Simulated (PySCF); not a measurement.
# C3H5GeNSi: core binding energies at several levels of theory, part 3 of 4

PySCF 2.14.0. Atoms count from 0. Earlier steps stand in the parts before.

### Step 7. Core holes by ΔSCF: HF, X2C

Job settings and geometry (Å):

```
{"job": {"kind": "xps", "xc": "HF"}, "charge": 0, "multiplicity": 1}
N     -2.808334     2.854592    -1.015965
C     -2.501732     1.816294    -0.602349
Ge    -2.025948     0.086732     0.098534
C     -0.141145    -0.048718     0.043939
C      1.076794    -0.155354     0.016719
Si     2.910895    -0.304418    -0.027179
H     -2.532804     0.029638     1.540479
H     -2.679326    -0.965119    -0.798668
H      3.489129     0.447813     1.121932
H      3.412612     0.257097    -1.313046
H      3.277926    -1.745764     0.075012
```

With the program's defaults for keys left out, this is: delta-SCF UKS HF, pcX-2 on the ionised atom, pcseg-1 elsewhere, spin-free X2C.

The program printed:

```text
ground state, core basis on atom 0 (N), 157 functions
  cycle   1  E = -2552.63293544  |g| = 5.44e-01
  cycle   2  E = -2552.70396978  |g| = 4.38e-01
  cycle   3  E = -2552.74474487  |g| = 8.73e-02
  cycle   4  E = -2552.74784171  |g| = 2.05e-02
  cycle   5  E = -2552.74800318  |g| = 8.66e-03
  cycle   6  E = -2552.74802371  |g| = 3.25e-03
  cycle   7  E = -2552.74802728  |g| = 9.06e-04
  cycle   8  E = -2552.74802754  |g| = 2.06e-04
  E(ground) = -2552.74802754 Eh
hole in N 1s of atom 0
  cycle   1  E = -2537.15419745  |g| = 1.82e+00
  cycle   2  E = -2537.41729665  |g| = 1.23e+00
  cycle   3  E = -2537.83616122  |g| = 2.27e-01
  cycle   4  E = -2537.85597265  |g| = 5.92e-02
  cycle   5  E = -2537.85835006  |g| = 2.92e-02
  cycle   6  E = -2537.85982489  |g| = 2.49e-02
  cycle   7  E = -2537.86174470  |g| = 1.98e-02
  cycle   8  E = -2537.86466834  |g| = 1.24e-02
  cycle   9  E = -2537.86525843  |g| = 3.29e-03
  cycle  10  E = -2537.86526824  |g| = 1.17e-03
  cycle  11  E = -2537.86527101  |g| = 4.92e-04
  E(ion) = -2537.86527101 Eh   <S^2> = 1.0076   hole on atom = 1.000   binding energy = 404.980 eV
ground state, core basis on atom 1 (C), 157 functions
  cycle   1  E = -2552.74264461  |g| = 3.48e-02
  cycle   2  E = -2552.74275426  |g| = 2.05e-02
  cycle   3  E = -2552.74283395  |g| = 6.88e-03
  cycle   4  E = -2552.74284420  |g| = 5.13e-04
  cycle   5  E = -2552.74284426  |g| = 3.26e-04
  E(ground) = -2552.74284426 Eh
hole in C 1s of atom 1
  cycle   1  E = -2541.47270768  |g| = 1.49e+00
  cycle   2  E = -2541.66599909  |g| = 1.00e+00
  cycle   3  E = -2541.97628761  |g| = 3.10e-01
  cycle   4  E = -2542.01347888  |g| = 5.76e-02
  cycle   5  E = -2542.01612965  |g| = 2.96e-02
  cycle   6  E = -2542.01796601  |g| = 2.88e-02
  cycle   7  E = -2542.01988001  |g| = 2.79e-02
  cycle   8  E = -2542.02242812  |g| = 2.75e-02
  cycle   9  E = -2542.02045449  |g| = 7.63e-02
  cycle  10  E = -2542.03355968  |g| = 9.85e-03
  cycle  11  E = -2542.03424250  |g| = 1.16e-03
  cycle  12  E = -2542.03422319  |g| = 2.28e-03
  cycle  13  E = -2542.03424223  |g| = 1.15e-03
  cycle  14  E = -2542.03424922  |g| = 5.82e-04
  cycle  15  E = -2542.03425043  |g| = 7.19e-04
  cycle  16  E = -2542.03425471  |g| = 5.28e-04
  cycle  17  E = -2542.03426121  |g| = 5.14e-04
  cycle  18  E = -2542.03427034  |g| = 3.84e-04
  E(ion) = -2542.03427034 Eh   <S^2> = 1.3466   hole on atom = 1.000   binding energy = 291.395 eV
ground state, core basis on atom 3 (C), 157 functions
  cycle   1  E = -2552.74128454  |g| = 3.53e-02
  cycle   2  E = -2552.74147152  |g| = 9.70e-03
  cycle   3  E = -2552.74148749  |g| = 6.35e-03
  cycle   4  E = -2552.74149697  |g| = 9.35e-04
  cycle   5  E = -2552.74149725  |g| = 2.58e-04
  E(ground) = -2552.74149725 Eh
hole in C 1s of atom 3
  cycle   1  E = -2541.48292478  |g| = 1.50e+00
  cycle   2  E = -2541.67870336  |g| = 1.04e+00
  cycle   3  E = -2542.04432487  |g| = 2.29e-01
  cycle   4  E = -2542.06704304  |g| = 6.11e-02
  cycle   5  E = -2542.06970619  |g| = 2.84e-02
  cycle   6  E = -2542.07120697  |g| = 2.60e-02
  cycle   7  E = -2542.07338771  |g| = 2.35e-02
  cycle   8  E = -2542.07870542  |g| = 1.90e-02
  cycle   9  E = -2542.08165859  |g| = 1.31e-02
  cycle  10  E = -2542.08167468  |g| = 9.22e-03
  cycle  11  E = -2542.08207868  |g| = 1.47e-03
  cycle  12  E = -2542.08208939  |g| = 5.74e-04
  cycle  13  E = -2542.08209066  |g| = 4.84e-04
  E(ion) = -2542.08209066 Eh   <S^2> = 1.2310   hole on atom = 1.000   binding energy = 290.057 eV
ground state, core basis on atom 4 (C), 157 functions
  cycle   1  E = -2552.73947243  |g| = 2.94e-02
  cycle   2  E = -2552.73955213  |g| = 1.39e-02
  cycle   3  E = -2552.73959173  |g| = 6.08e-03
  cycle   4  E = -2552.73960076  |g| = 4.82e-04
  E(ground) = -2552.73960076 Eh
hole in C 1s of atom 4
  cycle   1  E = -2541.48636212  |g| = 1.49e+00
  cycle   2  E = -2541.69758362  |g| = 1.01e+00
  cycle   3  E = -2542.04271638  |g| = 2.34e-01
  cycle   4  E = -2542.06631596  |g| = 6.30e-02
  cycle   5  E = -2542.06913397  |g| = 2.88e-02
  cycle   6  E = -2542.07063575  |g| = 2.63e-02
  cycle   7  E = -2542.07281919  |g| = 2.42e-02
  cycle   8  E = -2542.07802443  |g| = 2.05e-02
  cycle   9  E = -2542.08138357  |g| = 2.05e-02
  cycle  10  E = -2542.08183440  |g| = 1.14e-02
  cycle  11  E = -2542.08251058  |g| = 2.17e-03
  cycle  12  E = -2542.08253571  |g| = 5.60e-04
  cycle  13  E = -2542.08253679  |g| = 3.43e-04
  E(ion) = -2542.08253679 Eh   <S^2> = 1.2616   hole on atom = 1.000   binding energy = 289.993 eV
ground state, core basis on atom 5 (Si), 168 functions
  cycle   1  E = -2552.80171008  |g| = 7.28e-02
  cycle   2  E = -2552.80190294  |g| = 8.18e-03
  cycle   3  E = -2552.80191545  |g| = 4.00e-03
  cycle   4  E = -2552.80191941  |g| = 1.39e-03
  cycle   5  E = -2552.80192003  |g| = 4.43e-04
  E(ground) = -2552.80192003 Eh
hole in Si 1s of atom 5
  cycle   1  E = -2483.83041556  |g| = 4.31e+00
  cycle   2  E = -2484.77200867  |g| = 1.00e+00
  cycle   3  E = -2484.86826153  |g| = 1.41e-01
  cycle   4  E = -2484.87359484  |g| = 8.64e-02
  cycle   5  E = -2484.87734915  |g| = 8.68e-03
  cycle   6  E = -2484.87740465  |g| = 4.59e-03
  cycle   7  E = -2484.87742560  |g| = 2.51e-03
  cycle   8  E = -2484.87743585  |g| = 1.54e-03
  cycle   9  E = -2484.87744330  |g| = 9.47e-04
  cycle  10  E = -2484.87744769  |g| = 7.74e-04
  cycle  11  E = -2484.87745055  |g| = 7.49e-04
  cycle  12  E = -2484.87745390  |g| = 7.35e-04
  cycle  13  E = -2484.87747851  |g| = 6.33e-04
  cycle  14  E = -2484.87751885  |g| = 4.57e-04
  cycle  15  E = -2484.87752299  |g| = 2.76e-04
  E(ion) = -2484.87752299 Eh   <S^2> = 0.7712   hole on atom = 1.000   binding energy = 1848.317 eV
hole in Si 2p of atom 5
  cycle   1  E = -2548.54244701  |g| = 1.20e+00
  cycle   2  E = -2548.82238522  |g| = 4.08e-01
  cycle   3  E = -2548.85559719  |g| = 9.48e-02
  cycle   4  E = -2548.85950274  |g| = 3.81e-02
  cycle   5  E = -2548.86029188  |g| = 7.64e-03
  cycle   6  E = -2548.86035661  |g| = 4.88e-03
  cycle   7  E = -2548.86039125  |g| = 2.88e-03
  cycle   8  E = -2548.86041072  |g| = 1.92e-03
  cycle   9  E = -2548.86042489  |g| = 1.62e-03
  cycle  10  E = -2548.86043704  |g| = 1.56e-03
  cycle  11  E = -2548.86045363  |g| = 1.52e-03
  cycle  12  E = -2548.86051767  |g| = 1.40e-03
  cycle  13  E = -2548.86064637  |g| = 1.08e-03
  cycle  14  E = -2548.86069708  |g| = 5.06e-04
  cycle  15  E = -2548.86070617  |g| = 1.52e-04
  E(ion) = -2548.86070617 Eh   <S^2> = 0.8210   hole on atom = 1.002   binding energy = 107.246 eV
  2p3/2 = 107.037 eV   2p1/2 = 107.631 eV
```

Wall time 41 s (1 thread of Arm Neoverse V2, shared host); peak memory 0.75 GiB.

The holes in one table. −ε is the ground-state orbital energy:

| hole | stands for | environment | ΔSCF (eV; 2p as the shell's mean) | −ε (eV) | ⟨S²⟩ |
| --- | --- | --- | --- | --- | --- |
| N1s on N0 | N0 | nitrile nitrogen | 404.98 (doubtful) | 424.3 | 1.008 |
| C1s on C1 | C1 | nitrile carbon | 291.40 (doubtful) | 306.7 | 1.347 |
| C1s on C3 | C3 | alkyne carbon | 290.06 (doubtful) | 306.4 | 1.231 |
| C1s on C4 | C4 | alkyne carbon | 289.99 (doubtful) | 306.2 | 1.262 |
| Si1s on Si5 | Si5 | silicon bonded to C, 3 H | 1848.32 | 1876.8 | 0.771 |
| Si2p on Si5 | Si5 | silicon bonded to C, 3 H | 107.24 | 115.9 | 0.821 |

Doubtful: the ion did not converge, its hole moved, or its ⟨S²⟩ is well above 0.75.

With the spin-orbit splitting: Si5 2p3/2 107.04, 2p1/2 107.63 eV. The table gives each 2p level as the mean over the whole 2p shell (two parts 2p3/2, one part 2p1/2), which differs a little from the single hole in the log.

### Step 8. X-ray photoelectron lines: SCAN, X2C

The job, as its differences from that of step 7:

```diff
@@ -1,2 +1,2 @@
-{"job": {"kind": "xps", "xc": "HF"}, "charge": 0, "multiplicity": 1}
+{"job": {"kind": "xps", "basis": "pcX-1"}, "charge": 0, "multiplicity": 1}
 N     -2.808334     2.854592    -1.015965
```

Method: delta-SCF UKS SCAN, pcX-1 on the ionised atom, pcseg-1 elsewhere, spin-free X2C.

The program printed:

```text
ground state, core basis on atom 0 (N), 136 functions
  cycle   1  E = -2555.85675943  |g| = 5.22e-01
  cycle   2  E = -2555.60024018  |g| = 1.12e+00
  cycle   3  E = -2555.90022336  |g| = 3.59e-01
  cycle   4  E = -2555.93060889  |g| = 5.59e-02
  cycle   5  E = -2555.93074265  |g| = 5.50e-02
  cycle   6  E = -2555.93150554  |g| = 1.43e-02
  cycle   7  E = -2555.93157084  |g| = 2.60e-03
  cycle   8  E = -2555.93156885  |g| = 7.80e-04
  cycle   9  E = -2555.93156753  |g| = 1.49e-04
  E(ground) = -2556.09903627 Eh
hole in N 1s of atom 0
  cycle   1  E = -2540.33790730  |g| = 1.84e+00
  cycle   2  E = -2535.41553507  |g| = 2.72e+00
  cycle   3  E = -2531.05518717  |g| = 2.54e+00
  cycle   4  E = -2540.72461658  |g| = 7.95e-01
  cycle   5  E = -2540.59335801  |g| = 1.02e+00
  cycle   6  E = -2541.01580842  |g| = 1.75e-01
  cycle   7  E = -2541.02195276  |g| = 1.56e-01
  cycle   8  E = -2541.03655421  |g| = 2.80e-02
  cycle   9  E = -2541.03727146  |g| = 9.60e-03
  cycle  10  E = -2541.03740951  |g| = 6.71e-03
  cycle  11  E = -2541.03750127  |g| = 3.49e-03
  cycle  12  E = -2541.03751278  |g| = 1.39e-03
  cycle  13  E = -2541.03751399  |g| = 5.93e-04
  cycle  14  E = -2541.03751315  |g| = 1.62e-04
  E(ion) = -2541.20508772 Eh   <S^2> = 0.8214   hole on atom = 1.000   binding energy = 405.285 eV
ground state, core basis on atom 1 (C), 136 functions
  cycle   1  E = -2555.92691911  |g| = 7.70e-02
  cycle   2  E = -2555.91542985  |g| = 2.36e-01
  cycle   3  E = -2555.92811963  |g| = 1.38e-02
  cycle   4  E = -2555.92813147  |g| = 1.27e-02
  cycle   5  E = -2555.92816876  |g| = 3.94e-03
  cycle   6  E = -2555.92817483  |g| = 4.00e-04
  E(ground) = -2556.09892304 Eh
hole in C 1s of atom 1
  cycle   1  E = -2544.65008656  |g| = 1.50e+00
  cycle   2  E = -2538.49270365  |g| = 2.71e+00
  cycle   3  E = -2539.06802254  |g| = 1.90e+00
  cycle   4  E = -2544.78887741  |g| = 8.46e-01
  cycle   5  E = -2544.82326016  |g| = 5.34e-01
  cycle   6  E = -2545.08916176  |g| = 4.14e-01
  cycle   7  E = -2545.17219524  |g| = 2.25e-01
  cycle   8  E = -2545.19751113  |g| = 7.94e-02
  cycle   9  E = -2545.20170687  |g| = 4.32e-02
  cycle  10  E = -2545.20329658  |g| = 1.70e-02
  cycle  11  E = -2545.20349609  |g| = 8.90e-03
  cycle  12  E = -2545.20356492  |g| = 3.15e-03
  cycle  13  E = -2545.20358750  |g| = 2.26e-03
  cycle  14  E = -2545.20360509  |g| = 1.00e-03
  cycle  15  E = -2545.20360681  |g| = 3.36e-04
  E(ion) = -2545.37284665 Eh   <S^2> = 0.8262   hole on atom = 1.000   binding energy = 291.871 eV
ground state, core basis on atom 3 (C), 136 functions
  cycle   1  E = -2555.93018138  |g| = 5.99e-02
  cycle   2  E = -2555.92473180  |g| = 1.60e-01
  cycle   3  E = -2555.93092602  |g| = 1.73e-02
  cycle   4  E = -2555.93100158  |g| = 4.77e-03
  cycle   5  E = -2555.93100515  |g| = 4.96e-03
  cycle   6  E = -2555.93100901  |g| = 7.90e-04
  cycle   7  E = -2555.93100862  |g| = 1.51e-04
  E(ground) = -2556.10063849 Eh
hole in C 1s of atom 3
  cycle   1  E = -2544.66257738  |g| = 1.51e+00
  cycle   2  E = -2542.28470856  |g| = 2.43e+00
  cycle   3  E = -2545.06162187  |g| = 5.51e-01
  cycle   4  E = -2544.95538430  |g| = 7.52e-01
  cycle   5  E = -2545.21754082  |g| = 2.63e-01
  cycle   6  E = -2545.25403796  |g| = 4.97e-02
  cycle   7  E = -2545.25438943  |g| = 5.00e-02
  cycle   8  E = -2545.25573304  |g| = 1.16e-02
  cycle   9  E = -2545.25591796  |g| = 7.11e-03
  cycle  10  E = -2545.25608819  |g| = 3.38e-03
  cycle  11  E = -2545.25611679  |g| = 1.60e-03
  cycle  12  E = -2545.25611905  |g| = 6.19e-04
  cycle  13  E = -2545.25611962  |g| = 1.68e-04
  E(ion) = -2545.42446173 Eh   <S^2> = 0.8512   hole on atom = 1.000   binding energy = 290.514 eV
ground state, core basis on atom 4 (C), 136 functions
  cycle   1  E = -2555.92976088  |g| = 6.79e-02
  cycle   2  E = -2555.91992014  |g| = 2.02e-01
  cycle   3  E = -2555.93079981  |g| = 1.32e-02
  cycle   4  E = -2555.93080624  |g| = 1.35e-02
  cycle   5  E = -2555.93084773  |g| = 2.27e-03
  cycle   6  E = -2555.93085179  |g| = 4.52e-04
  E(ground) = -2556.10049389 Eh
hole in C 1s of atom 4
  cycle   1  E = -2544.66950071  |g| = 1.51e+00
  cycle   2  E = -2538.58489822  |g| = 3.00e+00
  cycle   3  E = -2543.36560359  |g| = 1.69e+00
  cycle   4  E = -2545.22336840  |g| = 2.61e-01
  cycle   5  E = -2545.15510586  |g| = 4.57e-01
  cycle   6  E = -2545.25313978  |g| = 9.85e-02
  cycle   7  E = -2545.25682435  |g| = 4.79e-02
  cycle   8  E = -2545.25804177  |g| = 1.49e-02
  cycle   9  E = -2545.25831918  |g| = 7.50e-03
  cycle  10  E = -2545.25851221  |g| = 4.18e-03
  cycle  11  E = -2545.25856152  |g| = 1.81e-03
  cycle  12  E = -2545.25856783  |g| = 7.37e-04
  cycle  13  E = -2545.25856533  |g| = 2.98e-04
  E(ion) = -2545.42687614 Eh   <S^2> = 0.8548   hole on atom = 1.000   binding energy = 290.444 eV
ground state, core basis on atom 5 (Si), 148 functions
  cycle   1  E = -2556.02617910  |g| = 1.85e-01
  cycle   2  E = -2556.02304530  |g| = 1.18e-01
  cycle   3  E = -2556.01530903  |g| = 2.04e-01
  cycle   4  E = -2556.02662904  |g| = 2.14e-02
  cycle   5  E = -2556.02669587  |g| = 1.53e-02
  cycle   6  E = -2556.02674321  |g| = 3.61e-03
  cycle   7  E = -2556.02675016  |g| = 2.97e-04
  E(ground) = -2556.15371769 Eh
hole in Si 1s of atom 5
  cycle   1  E = -2487.07356527  |g| = 4.35e+00
  cycle   2  E = -2484.84666077  |g| = 2.53e+00
  cycle   3  E = -2469.84565340  |g| = 3.37e+00
  cycle   4  E = -2487.95834634  |g| = 5.38e-01
  cycle   5  E = -2487.83996204  |g| = 7.63e-01
  cycle   6  E = -2488.10259908  |g| = 2.24e-01
  cycle   7  E = -2488.12379740  |g| = 7.56e-02
  cycle   8  E = -2488.12665785  |g| = 4.07e-02
  cycle   9  E = -2488.12757511  |g| = 1.53e-02
  cycle  10  E = -2488.12769210  |g| = 7.26e-03
  cycle  11  E = -2488.12773098  |g| = 1.13e-03
  cycle  12  E = -2488.12773168  |g| = 3.62e-04
  E(ion) = -2488.26358195 Eh   <S^2> = 0.7523   hole on atom = 1.000   binding energy = 1847.385 eV
hole in Si 2p of atom 5
  cycle   1  E = -2551.72914309  |g| = 1.22e+00
  cycle   2  E = -2550.66185231  |g| = 1.44e+00
  cycle   3  E = -2551.51763579  |g| = 8.97e-01
  cycle   4  E = -2552.00023183  |g| = 2.91e-01
  cycle   5  E = -2552.04432071  |g| = 9.98e-02
  cycle   6  E = -2552.04562170  |g| = 9.19e-02
  cycle   7  E = -2552.04929554  |g| = 3.71e-02
  cycle   8  E = -2552.04996119  |g| = 5.30e-03
  cycle   9  E = -2552.04998144  |g| = 1.55e-03
  cycle  10  E = -2552.04998805  |g| = 6.64e-04
  cycle  11  E = -2552.04999128  |g| = 4.76e-04
  E(ion) = -2552.18899889 Eh   <S^2> = 0.7516   hole on atom = 1.002   binding energy = 107.885 eV
  2p3/2 = 107.652 eV   2p1/2 = 108.273 eV
```

Run time: 25 s. Hardware: 1 thread of Arm Neoverse V2, shared host; peak memory 0.54 GiB.

Binding energies by hole, beside the orbital energy of the ground state; the difference holds orbital relaxation and, for a density functional, its self-interaction error:

| hole | stands for | environment | ΔSCF (eV; 2p as the shell's mean) | −ε (eV) | ⟨S²⟩ |
| --- | --- | --- | --- | --- | --- |
| N1s on N0 | N0 | nitrile nitrogen | 405.28 | 386.1 | 0.821 |
| C1s on C1 | C1 | nitrile carbon | 291.87 | 274.5 | 0.826 |
| C1s on C3 | C3 | alkyne carbon | 290.51 (doubtful) | 274.2 | 0.851 |
| C1s on C4 | C4 | alkyne carbon | 290.44 (doubtful) | 274.1 | 0.855 |
| Si1s on Si5 | Si5 | silicon bonded to C, 3 H | 1847.38 | 1794.1 | 0.752 |
| Si2p on Si5 | Si5 | silicon bonded to C, 3 H | 107.86 | 97.0 | 0.752 |

Doubtful: the ion did not converge, its hole moved, or its ⟨S²⟩ is well above 0.75.

With the spin-orbit splitting: Si5 2p3/2 107.65, 2p1/2 108.27 eV. The table gives each 2p level as the mean over the whole 2p shell (two parts 2p3/2, one part 2p1/2), which differs a little from the single hole in the log.

[end of part 3 of 4]
